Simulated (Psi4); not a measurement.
# TaCl5 (tantalum pentachloride): wB97M-V/def2-TZVP (density fitting, core potential)

Aim: the vertical ionisation energy of TaCl5 (tantalum pentachloride) at wB97M-V/def2-TZVP (density fitting, core potential), from 2 runs. 

The results are computed with Psi4 1.11.

**1. The structure to begin with**

TaCl5 has 6 atoms, charge 0, and is taken as a singlet. As SMILES, `Cl[Ta](Cl)(Cl)(Cl)Cl`. The coordinates come from a PBE0-D4/def2-TZVP relaxation.

Bond lengths: Cl1–Ta2 2.274 Å, Ta2–Cl3 2.320 Å, Ta2–Cl4 2.320 Å, Ta2–Cl5 2.274 Å, Ta2–Cl6 2.274 Å. Angles: Cl1–Ta2–Cl3 90.0°, Cl1–Ta2–Cl4 90.0°, Cl1–Ta2–Cl5 120.0°, Cl1–Ta2–Cl6 120.0°, Cl3–Ta2–Cl4 180.0°, Cl3–Ta2–Cl5 90.0°, Cl3–Ta2–Cl6 90.0°, Cl4–Ta2–Cl5 90.0°, Cl4–Ta2–Cl6 90.0°, Cl5–Ta2–Cl6 120.0°.

**2. A single-point energy at wB97M-V/def2-TZVP (density fitting, core potential)**

Input file job.inp:

```
memory 2200 MB

molecule geom {
  0 1
  Cl    -1.78743525    -3.27353477     2.13363308
  Ta    -0.00001890     0.00003779     0.00000000
  Cl     0.16746753    -2.45613374    -3.62789621
  Cl    -0.16797776     2.45624712     3.62783952
  Cl     4.27469277     0.42601986    -0.09087693
  Cl    -2.48672840     2.84734484    -2.04268056
  units au
  symmetry c1
}

set basis def2-TZVP
set reference rks
set puream true
set e_convergence 1e-09
set d_convergence 1e-08
set scf_type df
set dft_radial_points 99
set dft_spherical_points 590

e_tot, wfn = energy("wb97m-v", return_wfn=True)
```

Command:

```bash
psi4 job.inp job.out -n 1
```

job.out:

```text
[...]
    !!!  WARNING: ECP capability is in beta. Please check occupations closely.  !!!
[...]
  Running in c1 symmetry.
[...]
  Nuclear repulsion =  687.025810187545972
[...]
  Multiplicity = 1
[...]
  Nalpha       = 49
  Nbeta        = 49
[...]
    Number of basis functions: 225
[...]
   @DF-RKS iter   1: -2357.94634855742743   -1.22704e-01   3.44206e-03 ADIIS/DIIS
[...]
   @DF-RKS iter  13: -2358.20734407556029   -2.72848e-11   3.90588e-09 DIIS
[...]
    Orbital Energies [Eh]
    ---------------------
    Doubly Occupied:
       1A   -101.903330     2A   -101.903325     3A   -101.903321
       4A   -101.878848     5A   -101.878842     6A     -9.677342
       7A     -9.677336     8A     -9.677331     9A     -9.653131
      10A     -9.653126    11A     -7.378114    12A     -7.378106
      13A     -7.378101    14A     -7.376037    15A     -7.376033
      16A     -7.376029    17A     -7.374925    18A     -7.374921
      19A     -7.374917    20A     -7.353197    21A     -7.353193
      22A     -7.351612    23A     -7.351611    24A     -7.351608
      25A     -7.351608    26A     -3.004778    27A     -1.734487
      28A     -1.734485    29A     -1.730925    30A     -0.983087
      31A     -0.963446    32A     -0.963438    33A     -0.950982
      34A     -0.936750    35A     -0.552465    36A     -0.537523
[...]
  @DF-RKS Final Energy: -2358.20734407556029
   => Energetics <=
    Nuclear Repulsion Energy =            687.0258101875459715
    One-Electron Energy =               -4642.6419374143042660
    Two-Electron Energy =                1710.4207653244372977
    DFT Exchange-Correlation Energy =    -113.4012531355072895
    Empirical Dispersion Energy =           0.0000000000000000
    VV10 Nonlocal Energy =                  0.3892709622678918
    Total Energy =                      -2358.2073440755602860
[...]
 Multipole Moments:
 ------------------------------------------------------------------------------------
     Multipole            Electronic (a.u.)      Nuclear  (a.u.)        Total (a.u.)
 ------------------------------------------------------------------------------------
 L = 1.  Multiply by 2.5417464519 to convert [e a0] to [Debye]
 Dipole X            :         -0.0007271            0.0008355            0.0001084
 Dipole Y            :          0.0019114           -0.0018099            0.0001015
 Dipole Z            :         -0.0001558            0.0001393           -0.0000166
 Magnitude           :                                                    0.0001494
[...]
```

Run time: 3.6 min. Hardware: 1 thread of AMD EPYC 7R43 (Zen 3), shared host; peak memory 1.9 GiB.

**3. The doublet cation**

Input file run.py:

```python
import numpy as np
from ase.calculators.psi4 import Psi4
from ase import Atoms

mol = Atoms(['Cl', 'Ta', 'Cl', 'Cl', 'Cl', 'Cl'], positions=[
    [-0.945870, -1.732280, 1.129070],
    [-0.000010, 0.000020, 0.000000],
    [0.088620, -1.299730, -1.919800],
    [-0.088890, 1.299790, 1.919770],
    [2.262070, 0.225440, -0.048090],
    [-1.315920, 1.506750, -1.080940],
])
calc = Psi4(atoms=mol, method='wb97m-v', basis='def2-TZVP', memory='2200MB', num_threads=1, charge=1, multiplicity=2, label='calc', reference='uks')
calc.psi4.set_options({'puream': True, 'e_convergence': 1e-09, 'd_convergence': 1e-08, 'scf_type': 'df', 'dft_radial_points': 99, 'dft_spherical_points': 590, 'maxiter': 100})
mol.calc = calc

print(f'energy: {mol.get_potential_energy():.6f} eV')
```

Command:

```bash
python run.py
```

calc.dat:

```text
[...]
    !!!  WARNING: ECP capability is in beta. Please check occupations closely.  !!!
[...]
  Running in c1 symmetry.
[...]
  Nuclear repulsion =  687.025809757522211
[...]
  Multiplicity = 2
[...]
  Nalpha       = 49
  Nbeta        = 48
[...]
    Number of basis functions: 225
[...]
   @DF-UKS iter   1: -2357.52091894932937    2.50197e-01   3.30304e-03 DIIS/ADIIS
[...]
   @DF-UKS iter  60: -2357.78608423557671   -8.32188e-11   9.67497e-09 DIIS
[...]
   @S^2 Observed:                7.648458819E-01
[...]
    Orbital Energies [Eh]
    ---------------------
    Alpha Occupied:
       1A   -102.157316     2A   -102.093748     3A   -102.093641
       4A   -102.077732     5A   -102.077703     6A     -9.927699
       7A     -9.865655     8A     -9.865550     9A     -9.850267
      10A     -9.850238    11A     -7.634987    12A     -7.626045
      13A     -7.623667    14A     -7.569872    15A     -7.569756
      16A     -7.564294    17A     -7.564192    18A     -7.562474
      19A     -7.562373    20A     -7.551000    21A     -7.550972
      22A     -7.548736    23A     -7.548710    24A     -7.548571
      25A     -7.548540    26A     -3.186655    27A     -1.917798
      28A     -1.914241    29A     -1.913920    30A     -1.209058
      31A     -1.162900    32A     -1.141927    33A     -1.136795
      34A     -1.130836    35A     -0.756885    36A     -0.744177
[...]
  @DF-UKS Final Energy: -2357.78608423557671
   => Energetics <=
    Nuclear Repulsion Energy =            687.0258097575222109
    One-Electron Energy =               -4623.3771829371080457
    Two-Electron Energy =                1691.3883585107230374
    DFT Exchange-Correlation Energy =    -113.2101740730399655
    Empirical Dispersion Energy =           0.0000000000000000
    VV10 Nonlocal Energy =                  0.3871045063260297
    Total Energy =                      -2357.7860842355762543
[...]
 Multipole Moments:
 ------------------------------------------------------------------------------------
     Multipole            Electronic (a.u.)      Nuclear  (a.u.)        Total (a.u.)
 ------------------------------------------------------------------------------------
 L = 1.  Multiply by 2.5417464519 to convert [e a0] to [Debye]
 Dipole X            :          0.7538559            0.0008354            0.7546913
 Dipole Y            :          0.0778780           -0.0018101            0.0760679
 Dipole Z            :         -0.0154457            0.0001392           -0.0153064
 Magnitude           :                                                    0.7586696
[...]
```

On the terminal:

```text
energy: -64158.627301 eV
```

Run time: 20 min. Hardware: 1 thread of AMD EPYC 7R43 (Zen 3), shared host; peak memory 1.9 GiB.

**4. What came out**

At wB97M-V/def2-TZVP (density fitting, core potential):

| quantity | value |
| --- | --- |
| singlet TaCl5: total energy | -2358.20734 Eh |
| singlet TaCl5: dipole moment | 0.00 D |
| singlet TaCl5: HOMO energy | -11.39 eV |
| singlet TaCl5: LUMO energy | -1.73 eV |
| singlet TaCl5: HOMO–LUMO gap | 9.66 eV |
| doublet cation: total energy | -2357.78608 Eh |
| doublet cation: HOMO energy (highest over α and β) | -15.91 eV |
| doublet cation: LUMO energy (lowest over α and β) | -11.51 eV |
| doublet cation: ⟨S²⟩ | 0.765 |
| vertical ionisation energy (to the doublet cation) | 11.463 eV |

The vertical ionisation energy comes to 11.46 eV (1106 kJ/mol). The negative HOMO energy of the first species, 11.39 eV, lies 0.08 eV below that difference.
